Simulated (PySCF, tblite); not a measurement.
# C2H7Ge2O radical: geometry, infrared bands and EPR parameters

Aim: predict the infrared bands and EPR parameters of C2H7Ge2O radical (`[H]/[C]=[CH]/[GeH2][O][GeH3]`).

The runs use tblite 0.8.0 and PySCF 2.14.0, with density-fitted response routines of our own; the level of theory stands in each step. All values are computed, except where a source is named. Atoms count from 0, in the outputs and in this text.

## Step 1: Starting geometry

12 atoms, charge 0, multiplicity 2; geometry from: force field or distance geometry start.

Bonds of the start (Å): C0–C1 1.35, C1–Ge2 1.90, Ge2–O3 1.78, O3–Ge4 1.78, C0–H5 1.08, C1–H6 1.09, Ge2–H7 1.55, Ge2–H8 1.55, Ge4–H9 1.57, Ge4–H10 1.55, Ge4–H11 1.53.

## Step 2: Geometry optimisation with GFN2-xTB

Job settings and geometry (Å):

```
{"job": {"kind": "relax", "xc": "GFN2-xTB", "basis": "xTB"}, "charge": 0, "multiplicity": 2}
C      2.029200    -1.320100    -0.435300
C      1.724700    -0.265000     0.347200
Ge     0.553700     1.058900    -0.357200
O     -0.904200     0.399900    -1.129900
Ge    -2.138400    -0.189900     0.010700
H      2.680700    -2.122200    -0.110600
H      2.148100    -0.182100     1.350100
H      1.337100     1.824500    -1.458200
H      0.170900     2.101100     0.729500
H     -3.059400    -1.181800    -0.792600
H     -1.556700    -1.039300     1.164400
H     -2.984700     0.915200     0.655700
```

Launch:

```bash
$ OMP_NUM_THREADS=1 python probes_run.py task.json out
```

This one command runs all jobs of the session in turn.

What it wrote:

```text
step      E/eV     max force
  0    -425.58958    3.355
  1    -425.73630    2.957
  2    -425.83644    0.698
  3    -425.89005    0.819
  4    -425.93553    0.552
  5    -425.96554    0.464
  6    -425.99138    0.369
  7    -426.00859    0.387
  8    -426.02703    0.346
  9    -426.04009    0.308
 10    -426.04997    0.224
 11    -426.05642    0.192
 12    -426.06188    0.194
 13    -426.06856    0.255
 14    -426.07603    0.257
 15    -426.08202    0.240
 16    -426.08552    0.165
 17    -426.08761    0.160
 18    -426.08995    0.218
 19    -426.09341    0.236
 20    -426.09753    0.187
 21    -426.10103    0.155
 22    -426.10365    0.123
 23    -426.10576    0.135
 24    -426.10796    0.126
 25    -426.11137    0.167
 26    -426.11545    0.161
 27    -426.11881    0.142
 28    -426.12085    0.140
 29    -426.12226    0.115
 30    -426.12371    0.098
 31    -426.12534    0.130
 32    -426.12680    0.108
 33    -426.12792    0.094
 34    -426.12883    0.090
 35    -426.12999    0.107
 36    -426.13179    0.153
 37    -426.13387    0.141
 38    -426.13548    0.109
 39    -426.13652    0.081
 40    -426.13734    0.078
 41    -426.13813    0.094
 42    -426.13884    0.068
 43    -426.13941    0.068
 44    -426.13996    0.061
 45    -426.14062    0.070
 46    -426.14127    0.072
 47    -426.14167    0.052
 48    -426.14184    0.030
 49    -426.14194    0.026
 50    -426.14204    0.026
 51    -426.14219    0.025
 52    -426.14230    0.030
 53    -426.14241    0.031
 54    -426.14248    0.021
 55    -426.14254    0.017
 56    -426.14258    0.020
 57    -426.14265    0.030
 58    -426.14278    0.049
 59    -426.14299    0.059
 60    -426.14325    0.045
 61    -426.14342    0.028
 62    -426.14351    0.022
 63    -426.14359    0.031
 64    -426.14372    0.052
 65    -426.14397    0.070
 66    -426.14434    0.071
 67    -426.14466    0.045
 68    -426.14483    0.031
 69    -426.14493    0.026
 70    -426.14503    0.040
 71    -426.14521    0.050
 72    -426.14550    0.065
 73    -426.14588    0.072
 74    -426.14633    0.062
 75    -426.14668    0.093
 76    -426.14739    0.099
 77    -426.14821    0.131
 78    -426.14992    0.226
 79    -426.14952    0.433
 80    -426.15358    0.112
 81    -426.15540    0.073
 82    -426.15712    0.164
 83    -426.15968    0.133
 84    -426.16018    0.207
 85    -426.16352    0.124
 86    -426.16538    0.104
 87    -426.16778    0.130
 88    -426.16977    0.117
 89    -426.17127    0.085
 90    -426.17214    0.064
 91    -426.17270    0.055
 92    -426.17291    0.031
 93    -426.17304    0.027
 94    -426.17313    0.023
 95    -426.17323    0.026
 96    -426.17334    0.026
 97    -426.17342    0.021
 98    -426.17347    0.017
 99    -426.17350    0.014
100    -426.17352    0.018
101    -426.17356    0.022
102    -426.17361    0.024
103    -426.17368    0.024
104    -426.17373    0.020
105    -426.17378    0.017
106    -426.17382    0.019
107    -426.17388    0.024
108    -426.17397    0.038
109    -426.17413    0.049
110    -426.17436    0.048
111    -426.17458    0.034
112    -426.17470    0.014
113    -426.17472    0.010
```

Relaxation path: (not every step is listed)

```
step  energy from step 0 (eV)  largest force (eV/Å)
   0                   0.0000                3.3549
   1                  -0.1467                2.9570
   2                  -0.2469                0.6980
   3                  -0.3005                0.8195
   4                  -0.3460                0.5521
   5                  -0.3760                0.4641
   6                  -0.4018                0.3694
   7                  -0.4190                0.3866
   8                  -0.4375                0.3460
  18                  -0.5004                0.2179
  28                  -0.5313                0.1400
  38                  -0.5459                0.1094
  48                  -0.5523                0.0304
  58                  -0.5532                0.0490
  68                  -0.5553                0.0313
  78                  -0.5603                0.2257
  88                  -0.5802                0.1168
  98                  -0.5839                0.0172
 108                  -0.5844                0.0381
 109                  -0.5845                0.0489
 110                  -0.5848                0.0476
 111                  -0.5850                0.0336
 112                  -0.5851                0.0142
 113                  -0.5851                0.0098
```

Close pairs (by a distance rule), those that changed most:

```
   bond  before (Å)  after (Å)  change (Å)
 C1–Ge2       1.903      1.984      +0.082
 Ge4–H9       1.574      1.501      -0.073
  C0–C1       1.348      1.285      -0.063
 O3–Ge4       1.781      1.735      -0.046
Ge4–H10       1.546      1.503      -0.044
 Ge2–H7       1.553      1.512      -0.041
 Ge2–H8       1.554      1.513      -0.040
Ge4–H11       1.534      1.496      -0.038
```

The end geometry stands in the next job.

## Step 3: Infrared spectrum with GFN2-xTB

Job settings and geometry (Å):

```
{"job": {"kind": "ir", "xc": "GFN2-xTB", "basis": "xTB"}, "charge": 0, "multiplicity": 2}
C      2.322260    -1.206487    -0.322343
C      1.748877    -0.330237     0.422299
Ge     0.693568     1.152564    -0.367991
O     -0.988555     0.926533     0.106655
Ge    -2.269458    -0.243887     0.124363
H      2.906724    -2.096391    -0.279798
H      1.720485    -0.325613     1.516734
H      0.732865     1.180700    -1.879154
H      0.943406     2.520347     0.229659
H     -2.558922    -0.688579    -1.279976
H     -1.843054    -1.406577     0.975253
H     -3.406998     0.516942     0.728272
```

What it wrote:

```text
mode    cm-1     km/mol
  1       5.0      0.53
  2      26.6      0.85
  3      57.4      2.43
  4      82.4      3.58
  5     161.6      8.35
  6     220.1      0.79
  7     322.2      7.56
  8     411.4     18.48
  9     476.6     74.69
 10     565.4     10.45
 11     580.2     85.15
 12     596.7    191.78
 13     614.5    188.72
 14     625.4    717.19
 15     676.1     85.04
 16     713.9     47.25
 17     727.5    102.48
 18     774.3     95.47
 19     795.0     64.33
 20     798.5    214.15
 21     813.2    184.22
 22    1027.7     94.76
 23    1704.5     12.91
 24    1846.8    222.74
 25    1917.8    346.68
 26    1927.0    252.76
 27    1997.7    566.76
 28    2037.7    489.18
 29    2784.0     15.53
 30    3171.0     13.05
```

Which atoms move in the most intense modes:

```
cm⁻¹  km/mol                        atoms
 597   191.8  H11 39 %, H10 15 %, O3 11 %
 625   717.2   O3 30 %, H8 29 %, H10 11 %
 798   214.2  H11 56 %, H10 22 %, H9 18 %
1847   222.7             H8 53 %, H7 43 %
1918   346.7             H7 47 %, H8 36 %
1927   252.8  H10 42 %, H9 28 %, H11 14 %
1998   566.8            H9 52 %, H10 45 %
2038   489.2            H11 82 %, H9 10 %
```

## Step 4: EPR parameters: B3LYP/def2-TZVP-core+pcH-1

Settings changed since step 3:

```diff
@@ -1,2 +1,2 @@
-{"job": {"kind": "ir", "xc": "GFN2-xTB", "basis": "xTB"}, "charge": 0, "multiplicity": 2}
+{"job": {"kind": "epr", "basis": "pcH-1"}, "charge": 0, "multiplicity": 2}
 C      2.322260    -1.206487    -0.322343
```

Level: UKS B3LYP, def2-TZVP-core on Ge, pcH-1 on C H O, non-relativistic, mean-field spin-orbit, GIAO.

What it wrote:

```text
UKS, coarse grid
  cycle   1  E = -4309.43297399  |g| = 1.97e+00
  cycle   2  E = -4308.61910365  |g| = 1.94e+00
  cycle   3  E = -4309.38539456  |g| = 9.80e-01
  cycle   4  E = -4309.69894043  |g| = 2.38e-01
  cycle   5  E = -4309.70735798  |g| = 9.27e-02
  cycle   6  E = -4309.70993451  |g| = 2.45e-02
  cycle   7  E = -4309.71021777  |g| = 7.44e-03
  cycle   8  E = -4309.71025084  |g| = 2.14e-03
  cycle   9  E = -4309.71025369  |g| = 1.29e-03
  cycle  10  E = -4309.71025649  |g| = 5.52e-04
UKS, final grid
  cycle   1  E = -4309.71028095  |g| = 3.79e-04
  cycle   2  E = -4309.71028119  |g| = 3.33e-04
  cycle   3  E = -4309.71028126  |g| = 1.67e-04
  cycle   4  E = -4309.71028133  |g| = 1.14e-04
  cycle   5  E = -4309.71028134  |g| = 6.38e-05
  cycle   6  E = -4309.71028135  |g| = 1.02e-05
E = -4309.71028135 Eh   <S^2> = 0.7583 (exact 0.7500)
g shifts (ppm)      1          2          3
  rmc          -152       -152       -152
  gc             20         14         21
  oz_so       -2048       -619        671
  total       -2179       -757        541
hyperfine (MHz)  atom isotope    a_iso     a_fc   dipolar eigenvalues
    0   13C     300.59     300.65    -77.63    -57.66    135.28
    1   13C       0.80       0.79    -16.40      2.96     13.44
    2  73Ge     -59.10     -59.56     -7.71      3.69      4.02
    3   17O      -0.21      -0.16     -3.59      1.72      1.87
    4  73Ge       0.30       0.31     -0.06      0.00      0.05
    5    1H      50.26      50.25    -30.76     -6.22     36.97
    6    1H     211.97     211.96     -4.09     -1.95      6.04
    7    1H       1.34       1.34     -3.02     -1.84      4.86
    8    1H      27.11      27.11     -1.45     -0.78      2.23
    9    1H      -0.07      -0.07     -0.67     -0.55      1.22
   10    1H       0.54       0.54     -0.81     -0.74      1.55
   11    1H       1.13       1.13     -0.38     -0.36      0.75
```

It took 5.6 min on 1 thread of Arm Neoverse V1, shared host; peak memory 1.2 GiB.

Principal g values 2.00014, 2.00156, 2.00286; g(iso) = 2.00152, against 2.00232 for a free electron.

Hyperfine couplings; where a row names several nuclei, a(iso) is their mean (it holds for fast rotation or exchange) and the dipolar term the largest among them:

```
      nuclei  isotope  a(iso) (MHz)  a(iso) (G, at g = 2.0023)  largest dipolar term (MHz)
          C0      13C         300.6                      107.3                       135.3
          H6       1H         212.0                       75.6                         6.0
         Ge2     73Ge         -59.1                      -21.1                        -7.7
          H5       1H          50.3                       17.9                        37.0
      H7, H8       1H          14.2                        5.1                         4.9
          C1      13C           0.8                        0.3                       -16.4
H9, H10, H11       1H           0.5                        0.2                         1.6
         Ge4     73Ge           0.3                        0.1                        -0.1
          O3      17O          -0.2                       -0.1                        -3.6
```

Mulliken spin populations:

```
atom  value (e)
  C0       0.98
  C1      -0.17
 Ge2       0.06
  O3       0.01
 Ge4       0.00
  H5       0.01
  H6       0.10
  H7       0.01
  H8       0.02
  H9       0.00
 H10       0.00
 H11       0.00
```

In first order the couplings over 0.8 MHz of 1H give 12 distinct lines over 103.7 G, if the averaged nuclei exchange fast; the same motion can average rows kept apart here too.

Orbitals, density, ELF and potential are computed afterwards from the orbital file.

ELF in a plane through or near 4 of the atoms.

Ten even steps from '0' (0.00) to '9' (1.00):
```
0000000000000000000000000000
0000000000000000000000000000
0000000000134310000000000000
0000000003899982000000000000
0000000005999981000000000000
0000000003999970000000000000
0000000001453321453000000000
0000000122314227886104740000
0000013456722147385129995000
0000035775785257872279999200
0000024772365013413429999200
0000013577664000332328985000
0000024445553004996333321000
0000036422330009999940000000
0000013200000019999950000000
0000000000000005999830000000
0000000000000000122100000000
0000000000000000000000000000
0000000000000000000000000000
0000000000000000000000000000
```
The map spans 12.1 Å across and 10.2 Å up, centred on the molecule. Atoms in the plane (x, y in Å): C1 (-1.8, -0.2), O3 (1.1, 0.8), H10 (1.7, -1.8), H11 (3.5, 0.0).

log10 of the density (e/Å³) in the same plane.

Ten even steps from ' ' (-4.0) to '@' (1.7):
```
                                                        
                    ..........                          
                ....::::::::::....                      
              ..::::--======--::::..                    
              ..::--==++**++++--::::..                  
              ::--==++**##**++==----::::..              
            ..::--==++**##****++++++==--::::::..        
          ..::--==++**##%%##**######++====----::::..    
        ..::--==++******####**##@@##**++++++==--::..    
      ..::--==++**####****++**######**********==--::..  
      ..::--==**##%%%%**++++++++****%%%%####**++--::..  
      ..--==++****##****++======++**##%%**++++==--::..  
      ..--==++++****++++==----==****##**++++==--::..    
      ..::--==++========------==++##****++----::..      
        ::::----------::::::::====++++====::::..        
        ....::::::::::......::----====----::..          
              ....          ....::::::::..              
                                                        
                                                        
                                                        
```
The map spans 12.1 Å across and 10.2 Å up, centred on the molecule. Atoms in the plane (x, y in Å): C1 (-1.8, -0.2), O3 (1.1, 0.8), H10 (1.7, -1.8), H11 (3.5, 0.0).

On the surface of density 0.002 e/bohr³ the electrostatic potential runs from -1.13 V near O3 to 1.32 V near H5.

The spin density lies nearest to C0 67 %; H5, H6 about 9 % each; C1 8 % (beta excess).

## Step 5: Outcome

```
                                                                  quantity                 value
                                 strongest single infrared mode (GFN2-xTB)  625 cm⁻¹, 717 km/mol
                                              zero-point energy (GFN2-xTB)         40.7 kcal/mol
                                                            g(iso) (B3LYP)               2.00152
                                                                      ⟨S²⟩    0.758 (exact 0.75)
                                        largest a(iso) (averaged by class)  13C on C0, 300.6 MHz
potential on the surface of density 0.002 e/bohr³, 1st and 99th percentile    -1.13 V and 1.32 V
```

Over 113 steps the energy fell by 0.585 eV; of the close pairs, C1–Ge2 changed most, 1.903 to 1.984 Å. No mode is imaginary among the 30: a minimum at this level. The strongest single mode, at 625 cm⁻¹, is spread over many atoms; the largest shares are those of O3, H8. GFN2-xTB is a fitted tight-binding method: band positions and strengths are rough. Its intensities can rank the bands wrongly. Most of the unpaired spin sits on C0 (0.98 e). The isotropic g lies 0.8 ppt below the free-electron value. The hyperfine terms hold no scalar relativity, which the heavier nuclei need. The conformer search found further structures of the same energy, which may be mirror or relabelled copies of this one.
